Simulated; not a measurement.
# RbSi3Ge3: from a guess to a relaxed structure

The task: take a trial cell of RbSi3Ge3 to zero force and stress.

Program: an electronic-structure code. Level of theory: DFT PBE, scalar-relativistic, plane waves, PAW. These are calculated values, not measurements.

## (1) The system as given

The structure is cubic, space group Pm-3n (No. 223). Conventional cell: a = 6.512 Å, b = 6.512 Å, c = 6.512 Å, α = 90.00°, β = 90.00°, γ = 90.00°. Rb (site symmetry m-3) is surrounded by 12 Si at 3.64 Å and 12 Ge at 3.64 Å. Si (site symmetry -4m2) has 4 Ge at 2.30 Å as nearest neighbours. Ge (site symmetry -4m2) has 4 Si at 2.30 Å as nearest neighbours.

Structure file:

```
CELL_PARAMETERS angstrom
6.51189 0.00000 0.00000
0.00000 6.51189 0.00000
0.00000 0.00000 6.51189
ATOMIC_POSITIONS crystal
Rb 0.50000 0.50000 0.50000
Rb 0.00000 0.00000 0.00000
Si 0.50000 0.00000 0.75000
Si 0.75000 0.50000 0.00000
Si 0.00000 0.75000 0.50000
Si 0.50000 0.00000 0.25000
Si 0.25000 0.50000 0.00000
Si 0.00000 0.25000 0.50000
Ge 0.00000 0.50000 0.75000
Ge 0.75000 0.00000 0.50000
Ge 0.50000 0.75000 0.00000
Ge 0.00000 0.50000 0.25000
Ge 0.25000 0.00000 0.50000
Ge 0.50000 0.25000 0.00000
```

The cell is invented: 4-connected net, two elements alternating, guests in its cages (Pm-3n, No. 223). Its size is a rough estimate.

## (2) Probe: one point on a coarse mesh

Input file input.yaml:

```yaml
crystal:
  lattice:
    - [6.51188777, 0.0, 0.0]
    - [0.0, 6.51188777, 0.0]
    - [0.0, 0.0, 6.51188777]
  atoms:
    - { symbol: Rb, position: [0.5, 0.5, 0.5] }
    - { symbol: Rb, position: [0.0, 0.0, 0.0] }
    - { symbol: Si, position: [0.5, 0.0, 0.75] }
    - { symbol: Si, position: [0.75, 0.5, 0.0] }
    - { symbol: Si, position: [0.0, 0.75, 0.5] }
    - { symbol: Si, position: [0.5, 0.0, 0.25] }
    - { symbol: Si, position: [0.25, 0.5, 0.0] }
    - { symbol: Si, position: [0.0, 0.25, 0.5] }
    - { symbol: Ge, position: [0.0, 0.5, 0.75] }
    - { symbol: Ge, position: [0.75, 0.0, 0.5] }
    - { symbol: Ge, position: [0.5, 0.75, 0.0] }
    - { symbol: Ge, position: [0.0, 0.5, 0.25] }
    - { symbol: Ge, position: [0.25, 0.0, 0.5] }
    - { symbol: Ge, position: [0.5, 0.25, 0.0] }
basis:
  ecutwfc: 420
kpoints:
  mp_grid: { grid: [4, 4, 4] }
hamiltonian:
  xc: pbe
scf:
  occupations: { method: gaussian, width: 0.1 }
  lower_state_search: "off"
output:
  forces: true
  stress: true
  eigenvalues: true
```

Run with:

```sh
> dft run input.yaml --threads 1 --pin off --max-ram 2560MiB --backend cpu --events-out ev --progress --plain --runs-dir out
```

The log of the run, shortened:

```text
Warning: RAYON_NUM_THREADS=1 ignored (pool sized by the plan → 1); use --threads N
[...]
Pseudopotentials: kind: paw
Pseudopotential: Rb, paw, valence charge 9, recommended cutoff 420 eV (normal), Rb.paw
Pseudopotential: Si, paw, valence charge 4, recommended cutoff 420 eV (normal), Si.paw
Pseudopotential: Ge, paw, valence charge 14, recommended cutoff 420 eV (normal), Ge.paw
Functional definition: PBE
[...]
Crystal: 14 atoms, lattice volume = 276.135 Å³
Basis set: ecut = 420 eV, 5449 PW (Γ), exchange–correlation on 90×90×90 points (8 copies of the dense FFT grid, shifted against one another)
Bands: 77, of which v1, the nominal top of the filled ones, is band 63 counted from 1 (62 counted from 0)
[...]
Entropy (-TS):   -0.023323 eV (-1.666 meV/atom)
Fermi energy:    10.075434 eV
[...]
--- Forces (eV/Å), atoms counted from 1 ---
  atom   1  Rb    -0.00000000     0.00000000     0.00000000
  atom   2  Rb    -0.00000000     0.00000000     0.00000000
  atom   3  Si     0.00000000     0.00000000    -0.00000000
  atom   4  Si     0.00000000    -0.00000000     0.00000000
  atom   5  Si    -0.00000000    -0.00000000     0.00000000
  atom   6  Si     0.00000000     0.00000000     0.00000000
  atom   7  Si    -0.00000000     0.00000000     0.00000000
  atom   8  Si     0.00000000    -0.00000000     0.00000000
[...]
--- Stress (GPa, compression-positive) ---
       18.159943       0.000000       0.000000
       -0.000000      18.159943      -0.000000
        0.000000       0.000000      18.159943
  P = ⅓ Tr σ = 18.1599 GPa (181.599 kbar)
--- Band table (eV; the first three rows and the last of 10) ---
[...]
```

Wall time 17 s (1 thread of Arm Neoverse V1, shared host); peak memory 0.57 GiB.

From the probe: pressure 18.2 GPa, largest force 0.00 eV/Å, gap on this mesh none (metal). A cheap, loose relaxation comes first.

[end of part 1 of 3]
